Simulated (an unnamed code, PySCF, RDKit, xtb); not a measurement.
# C4H8AlNO: ranking a sample of isomers, part 2 of 3

A sample of isomers of C4H8AlNO is drawn. Aim: find which of them has the lowest free energy at 298.15 K, then its properties. The sample is small against all isomers, and the most stable one of this formula need not be in it.

xtb, the unnamed code and PySCF; isolated molecules. Earlier steps stand in the parts before.

### 7 After refinement

| label | spin | r2SCAN-D4/def2-SVP (kcal/mol) | B3LYP/def2-SVP, relaxed (kcal/mol) | time |
| --- | --- | --- | --- | --- |
| c875b | singlet | 0.0 | 0.0 | 63 s |
| c197b | singlet | 47.4 | 46.8 | 33 s |
| c467b | singlet | 48.7 | 48.5 | 42 s |

c875b: Bond lengths: C3–C4 1.449 Å, C2–Al5 1.948 Å, C3–Al5 2.000 Å, C4–N6 1.162 Å, C1–O7 1.401 Å, Al5–O7 1.688 Å, C1–H8 1.105 Å, C1–H9 1.104 Å, C1–H10 1.105 Å, C2–H11 1.103 Å, C2–H12 1.105 Å, C2–H13 1.103 Å, C3–H14 1.105 Å, C3–H15 1.105 Å. Some angles: C3–C4–N6 176.9°, C4–C3–Al5 113.8°, C2–Al5–C3 120.3°, C2–Al5–O7 119.5°, C3–Al5–O7 120.2°, C1–O7–Al5 147.9°, C4–C3–H14 109.9°, C4–C3–H15 109.9°, Al5–C3–H14 108.3°, Al5–C3–H15 108.5°.

c197b: Bond lengths: C3–C4 1.448 Å, C2–Al5 1.960 Å, C3–Al5 2.009 Å, C4–N6 1.163 Å, C1–O7 1.428 Å, C2–O7 1.497 Å, Al5–O7 1.936 Å, C1–H8 1.101 Å, C1–H9 1.099 Å, C1–H10 1.102 Å, C2–H11 1.099 Å, C2–H12 1.101 Å, Al5–H13 1.580 Å, C3–H14 1.103 Å, C3–H15 1.104 Å. Some angles: C3–C4–N6 175.4°, C4–C3–Al5 110.7°, C2–Al5–C3 116.2°, C2–Al5–O7 45.2°, C3–Al5–O7 110.8°, Al5–C2–O7 66.6°, C1–O7–C2 120.2°, C1–O7–Al5 148.6°, C2–O7–Al5 68.3°, C4–C3–H14 110.0°.

c467b: Bond lengths: C2–C3 1.440 Å, C2–Al5 2.013 Å, C4–Al5 1.953 Å, C3–N6 1.163 Å, C1–O7 1.427 Å, C2–O7 1.479 Å, Al5–O7 1.964 Å, C1–H8 1.099 Å, C1–H9 1.103 Å, C1–H10 1.101 Å, C2–H11 1.101 Å, Al5–H12 1.585 Å, C4–H13 1.105 Å, C4–H14 1.104 Å, C4–H15 1.102 Å. Some angles: C2–C3–N6 177.9°, C3–C2–Al5 128.1°, C3–C2–O7 112.3°, Al5–C2–O7 66.4°, C2–Al5–C4 121.7°, C2–Al5–O7 43.6°, C4–Al5–O7 113.5°, C1–O7–C2 120.0°, C1–O7–Al5 151.3°, C2–O7–Al5 69.9°.

### 8 Are they minima? Harmonic frequencies

The lowest few in one piece go on as finalists. In this search the thermal terms come from GFN2-xTB at its own nearest minimum. The first, c875b:

File start.xyz:

```xyz
15
c875b
C      0.386994    -1.963402     0.962478
C      0.460569     2.330415     2.449805
C     -0.994444     1.482402    -0.531773
C     -1.231211     0.372613    -1.433317
Al    -0.024662     0.971306     1.140626
N     -1.391656    -0.554664    -2.114541
O      0.390660    -0.640139     1.421274
H      1.421490    -2.343571     0.884421
H     -0.093424    -2.065241    -0.026114
H     -0.149987    -2.613886     1.676130
H     -0.138979     3.251048     2.356876
H      1.520387     2.618466     2.329076
H      0.350954     1.949501     3.478797
H     -1.955983     1.947245    -0.248037
H     -0.414784     2.269336    -1.047080
```

Command:

```
$ xtb start.xyz --gfn 2 --ohess tight
```

The log of the run (excerpt; [...] marks lines left out):

```text
[...]
         ::                     SUMMARY                     ::
         :::::::::::::::::::::::::::::::::::::::::::::::::::::
         :: total energy             -20.696347072287 Eh    ::
         :: gradient norm              0.000206622074 Eh/a0 ::
         :: HOMO-LUMO gap              3.922097947460 eV    ::
         ::.................................................::
         :: SCC energy               -20.998201786958 Eh    ::
         :: -> isotropic ES            0.057460341191 Eh    ::
         :: -> anisotropic ES          0.005870481794 Eh    ::
         :: -> anisotropic XC          0.014395035632 Eh    ::
         :: -> dispersion             -0.007956798818 Eh    ::
         :: repulsion energy           0.301854714671 Eh    ::
         :: add. restraining           0.000000000000 Eh    ::
         :: total charge               0.000000000000 e     ::
         :::::::::::::::::::::::::::::::::::::::::::::::::::::
[...]
          | TOTAL ENERGY              -20.696347072283 Eh   |
          | TOTAL ENTHALPY            -20.575163347643 Eh   |
          | TOTAL FREE ENERGY         -20.624380584926 Eh   |
          | GRADIENT NORM               0.000206641022 Eh/α |
[...]
```

### 9 Zero-point energy and free-energy terms

As xtb prints them, at 298.15 K, with its own treatment of low modes:

| label | SMILES | spin | lowest mode (cm⁻¹) | zero-point (kcal/mol) | G − E (kcal/mol) |
| --- | --- | --- | --- | --- | --- |
| c875b | C[O][Al]([CH3])[CH2]C#N | singlet | 14 | 68.5 | 45.2 |
| c197b | [CH3][O]1[CH2][AlH]1[CH2][C][N] ‡ | singlet | 25 | 67.1 | 45.1 |
| c467b | [CH3][O]1[CH]([C][N])[AlH]1[CH3] ‡ | singlet | 50 | 66.7 | 44.5 |

‡ marks the bonded skeleton alone, with all bonds drawn single: no Lewis structure was assigned that passes a check against the bond lengths.

### 10 Energies at the top level

Single points at CCSD(T)/def2-SVP + MP2/def2-TZVPP - MP2/def2-SVP on the refined geometries decide the order.

c875b, CCSD(T)/def2-SVP:

File input.yaml:

```yaml
basis:
  gaussian:
    orbitals: def2-SVP
crystal:
  periodic: [false, false, false]
  atoms:
    - {symbol: C, position_ang: [0.386994, -1.963402, 0.962478]}
    - {symbol: C, position_ang: [0.460569, 2.330415, 2.449805]}
    - {symbol: C, position_ang: [-0.994444, 1.482402, -0.531773]}
    - {symbol: C, position_ang: [-1.231211, 0.372613, -1.433317]}
    - {symbol: Al, position_ang: [-0.024662, 0.971306, 1.140626]}
    - {symbol: N, position_ang: [-1.391656, -0.554664, -2.114541]}
    - {symbol: O, position_ang: [0.390660, -0.640139, 1.421274]}
    - {symbol: H, position_ang: [1.421490, -2.343571, 0.884421]}
    - {symbol: H, position_ang: [-0.093424, -2.065241, -0.026114]}
    - {symbol: H, position_ang: [-0.149987, -2.613886, 1.676130]}
    - {symbol: H, position_ang: [-0.138979, 3.251048, 2.356876]}
    - {symbol: H, position_ang: [1.520387, 2.618466, 2.329076]}
    - {symbol: H, position_ang: [0.350954, 1.949501, 3.478797]}
    - {symbol: H, position_ang: [-1.955983, 1.947245, -0.248037]}
    - {symbol: H, position_ang: [-0.414784, 2.269336, -1.047080]}
correlation:
  method: ccsd_t
  frozen_orbitals: {H: 0, Al: 5, C: 1, "N": 1, O: 1}
```

Command:

```
$ dft run input.yaml --threads 2 --pin off --max-ram 5220MiB --events-out events.jsonl --progress --plain --runs-dir runs
```

The log of the run (excerpt; [...] marks lines left out):

```text
Warning: RAYON_NUM_THREADS=2 ignored (pool sized by the plan → 2); use --threads N
Functional definition: HF
  name "HF"
[...]
1432 factors; integrals over basis functions are off by at most 1.4e-3 eV
[...]
mean field -14343.70678363 eV, -527.1215017849 hartree, gradient 2.4e-6 eV, S^2 0.000000; 0 other end points of the search recorded, 0 dependent functions left out
11 core orbitals not correlated: weight in the atoms' cores, before any rotation towards them, 1.000 or more for the frozen orbitals, at most 0.000 for the correlated occupied ones
reference -14343.70678363 eV, -527.1215017849 hartree; 19, 19 occupied and 112, 112 virtual orbitals, 1432 factors
second order -25.78567417 eV of doubles, -0.00000000 eV of singles
cycle   1  -26.38188500 eV  change   -6.0e-1 eV  update   1.3e-1
[...]
cycle   9  -27.31818929 eV  change    2.0e-5 eV  update   3.4e-5
perturbative correction -0.88173174 eV, -0.0324030439 hartree
Total energy: -14371.90670467 eV, -528.1578297684 hartree
```

Run time: 17 s. Hardware: 2 threads of Intel Xeon 6975P-C (Granite Rapids), shared host; peak memory 1.1 GiB.

### 11 c875b at MP2/def2-TZVPP

Changes to input.yaml since step 10:

```diff
@@ -1,4 +1 @@
-basis:
-  gaussian:
-    orbitals: def2-SVP
 crystal:
@@ -21,4 +18,7 @@
     - {symbol: H, position_ang: [-0.414784, 2.269336, -1.047080]}
+basis:
+  gaussian:
+    orbitals: def2-TZVPP
 correlation:
-  method: ccsd_t
+  method: mp2
   frozen_orbitals: {H: 0, Al: 5, C: 1, "N": 1, O: 1}
```

Command:

```
$ dft run input.yaml --threads 2 --pin off --max-ram 5220MiB --events-out events.jsonl --progress --plain --runs-dir runs
```

The log of the run (excerpt; [...] marks lines left out):

```text
Warning: RAYON_NUM_THREADS=2 ignored (pool sized by the plan → 2); use --threads N
[... 2 set-up lines as earlier in the session ...]
[...]
2019 factors; integrals over basis functions are off by at most 1.3e-3 eV
[...]
mean field -14355.02227541 eV, -527.5373384376 hartree, gradient 2.0e-6 eV, S^2 0.000000; 0 other end points of the search recorded, 0 dependent functions left out
11 core orbitals not correlated: weight in the atoms' cores, before any rotation towards them, 1.000 or more for the frozen orbitals, at most 0.000 for the correlated occupied ones
reference -14355.02227541 eV, -527.5373384376 hartree; 19, 19 occupied and 310, 310 virtual orbitals, 2019 factors
second order -31.84967726 eV of doubles, -0.00000000 eV of singles
Total energy: -14386.87195266 eV, -528.7077924882 hartree
```

Run time: 9.6 s. Hardware: 2 threads of Intel Xeon 6975P-C (Granite Rapids), shared host; peak memory 1.1 GiB.

### 12 c197b at CCSD(T)/def2-SVP

File input.yaml:

```yaml
basis:
  gaussian:
    orbitals: def2-SVP
crystal:
  periodic: [false, false, false]
  atoms:
    - {symbol: C, position_ang: [-2.882217, 0.241962, -0.848303]}
    - {symbol: C, position_ang: [-1.412550, -1.505947, 0.254686]}
    - {symbol: C, position_ang: [0.090978, 1.123207, 1.731107]}
    - {symbol: C, position_ang: [-1.266385, 1.422784, 2.135663]}
    - {symbol: Al, position_ang: [0.110154, -0.272292, 0.285498]}
    - {symbol: N, position_ang: [-2.385489, 1.608932, 2.391011]}
    - {symbol: O, position_ang: [-1.586617, -0.322420, -0.644960]}
    - {symbol: H, position_ang: [-3.315631, 0.569747, 0.109702]}
    - {symbol: H, position_ang: [-2.764252, 1.107093, -1.516103]}
    - {symbol: H, position_ang: [-3.530619, -0.508060, -1.328663]}
    - {symbol: H, position_ang: [-1.514586, -2.428913, -0.333663]}
    - {symbol: H, position_ang: [-2.157499, -1.460877, 1.063772]}
    - {symbol: H, position_ang: [1.380008, -0.367304, -0.650600]}
    - {symbol: H, position_ang: [0.590166, 2.040633, 1.375093]}
    - {symbol: H, position_ang: [0.670348, 0.760092, 2.598396]}
correlation:
  method: ccsd_t
  frozen_orbitals: {H: 0, Al: 5, C: 1, "N": 1, O: 1}
```

Command:

```
$ dft run input.yaml --threads 2 --pin off --max-ram 5220MiB --events-out events.jsonl --progress --plain --runs-dir runs
```

The log of the run (excerpt; [...] marks lines left out):

```text
Warning: RAYON_NUM_THREADS=2 ignored (pool sized by the plan → 2); use --threads N
[... 2 set-up lines as earlier in the session ...]
[...]
1429 factors; integrals over basis functions are off by at most 1.4e-3 eV
[...]
mean field -14341.61455229 eV, -527.0446137012 hartree, gradient 1.7e-6 eV, S^2 0.000000; 0 other end points of the search recorded, 0 dependent functions left out
11 core orbitals not correlated: weight in the atoms' cores, before any rotation towards them, 1.000 or more for the frozen orbitals, at most 0.000 for the correlated occupied ones
reference -14341.61455229 eV, -527.0446137012 hartree; 19, 19 occupied and 112, 112 virtual orbitals, 1429 factors
second order -25.83342341 eV of doubles, -0.00000000 eV of singles
cycle   1  -26.44203897 eV  change   -6.1e-1 eV  update   1.3e-1
[...]
cycle   9  -27.42153162 eV  change    5.4e-6 eV  update   2.5e-5
perturbative correction -0.91776457 eV, -0.0337272260 hartree
Total energy: -14369.95384849 eV, -528.0860636274 hartree
```

Run time: 18 s. Hardware: 2 threads of Intel Xeon 6975P-C (Granite Rapids), shared host; peak memory 1.1 GiB.

### 13 The ranking

Energies in kcal/mol from c875b; G adds the thermal terms to the CCSD(T)/def2-SVP + MP2/def2-TZVPP - MP2/def2-SVP energy. The columns left of the relaxed level are at the tight-binding geometries.

| label | SMILES | spin | GFN2-xTB | HF/STO-3G | r2SCAN-D4/def2-SVP | B3LYP/def2-SVP | HF/def2-SVP | MP2/def2-SVP | CCSD(T)/def2-SVP + MP2/def2-TZVPP - MP2/def2-SVP | G | share at equilibrium | T1 |
| --- | --- | --- | --- | --- | --- | --- | --- | --- | --- | --- | --- | --- |
| c875b | C[O][Al]([CH3])[CH2]C#N | singlet | 0.0 | 0.0 | 0.0 | 0.0 | 0.0 | 0.0 | 0.0 | 0.0 | 100.0 % | 0.013 |
| c197b | [CH3][O]1[CH2][AlH]1[CH2][C][N] ‡ | singlet | 32.6 | 24.2 | 47.4 | 46.8 | 48.2 | 47.1 | 47.7 | 47.7 | < 0.1 % | 0.012 |
| c467b | [CH3][O]1[CH]([C][N])[AlH]1[CH3] ‡ | singlet | 31.7 | 22.9 | 48.7 | 48.5 | 51.2 | 49.6 | 50.9 | 50.3 | < 0.1 % | 0.012 |

‡ marks the bonded skeleton alone, with all bonds drawn single: no Lewis structure was assigned that passes a check against the bond lengths.

Lowest found: c875b, `C[O][Al]([CH3])[CH2]C#N`, a singlet. Bond lengths: C3–C4 1.449 Å, C2–Al5 1.948 Å, C3–Al5 2.000 Å, C4–N6 1.162 Å, C1–O7 1.401 Å, Al5–O7 1.688 Å, C1–H8 1.105 Å, C1–H9 1.104 Å, C1–H10 1.105 Å, C2–H11 1.103 Å, C2–H12 1.105 Å, C2–H13 1.103 Å, C3–H14 1.105 Å, C3–H15 1.105 Å. Some angles: C3–C4–N6 176.9°, C4–C3–Al5 113.8°, C2–Al5–C3 120.3°, C2–Al5–O7 119.5°, C3–Al5–O7 120.2°, C1–O7–Al5 147.9°, C4–C3–H14 109.9°, C4–C3–H15 109.9°, Al5–C3–H14 108.3°, Al5–C3–H15 108.5°.

```xyz
15

C     0.3870   -1.9634    0.9625
C     0.4606    2.3304    2.4498
C    -0.9944    1.4824   -0.5318
C    -1.2312    0.3726   -1.4333
Al   -0.0247    0.9713    1.1406
N    -1.3917   -0.5547   -2.1145
O     0.3907   -0.6401    1.4213
H     1.4215   -2.3436    0.8844
H    -0.0934   -2.0652   -0.0261
H    -0.1500   -2.6139    1.6761
H    -0.1390    3.2510    2.3569
H     1.5204    2.6185    2.3291
H     0.3510    1.9495    3.4788
H    -1.9560    1.9472   -0.2480
H    -0.4148    2.2693   -1.0471
```

### 14 Density, orbitals and dipole (PBE0/def2-SVPD)

File input.yaml:

```yaml
crystal:
  periodic: [false, false, false]
  atoms:
    - {symbol: C, position_ang: [0.386994, -1.963402, 0.962478]}
    - {symbol: C, position_ang: [0.460569, 2.330415, 2.449805]}
    - {symbol: C, position_ang: [-0.994444, 1.482402, -0.531773]}
    - {symbol: C, position_ang: [-1.231211, 0.372613, -1.433317]}
    - {symbol: Al, position_ang: [-0.024662, 0.971306, 1.140626]}
    - {symbol: "N", position_ang: [-1.391656, -0.554664, -2.114541]}
    - {symbol: O, position_ang: [0.390660, -0.640139, 1.421274]}
    - {symbol: H, position_ang: [1.421490, -2.343571, 0.884421]}
    - {symbol: H, position_ang: [-0.093424, -2.065241, -0.026114]}
    - {symbol: H, position_ang: [-0.149987, -2.613886, 1.676130]}
    - {symbol: H, position_ang: [-0.138979, 3.251048, 2.356876]}
    - {symbol: H, position_ang: [1.520387, 2.618466, 2.329076]}
    - {symbol: H, position_ang: [0.350954, 1.949501, 3.478797]}
    - {symbol: H, position_ang: [-1.955983, 1.947245, -0.248037]}
    - {symbol: H, position_ang: [-0.414784, 2.269336, -1.047080]}
basis:
  gaussian: {orbitals: def2-SVPD}
hamiltonian: {xc: pbe0}
output: {forces: true, orbitals: {seedname: orbitals}}
```

Command:

```
$ dft run input.yaml --threads 2 --pin off --max-ram 5220MiB --events-out events.jsonl --progress --plain --runs-dir runs
```

The log of the run (excerpt; [...] marks lines left out):

```text
Warning: RAYON_NUM_THREADS=2 ignored (pool sized by the plan → 2); use --threads N
Functional definition: PBE0
  name "PBE0"
[...]
1793 factors; their error is unknown
[...]
mean field -14393.85217353 eV, -528.9643108740 hartree, gradient 6.5e-5 eV, S^2 0.000000; 0 other end points of the search recorded, 0 dependent functions left out
[...]
reference -14393.85222012 eV, -528.9643125861 hartree; 30, 30 occupied and 181, 181 virtual orbitals, 1793 factors
[...]
Atom 10 at    -0.138979     3.251048     2.356876 Å, force     0.034168    -0.055761     0.003989 eV/Å
Atom 11 at     1.520387     2.618466     2.329076 Å, force    -0.075563    -0.016451     0.017999 eV/Å
Atom 12 at     0.350954     1.949501     3.478797 Å, force     0.008476     0.024116    -0.063064 eV/Å
Atom 13 at    -1.955983     1.947245    -0.248037 Å, force     0.041650    -0.044174    -0.038966 eV/Å
Atom 14 at    -0.414784     2.269336    -1.047080 Å, force    -0.035384    -0.061087     0.003157 eV/Å
Dipole moment:     0.160167     0.626030     0.554582 e Å
```

It took 6.6 s on 2 threads of Intel Xeon 6975P-C (Granite Rapids), shared host; peak memory 0.68 GiB.

(Continued in part 3 of 3.)
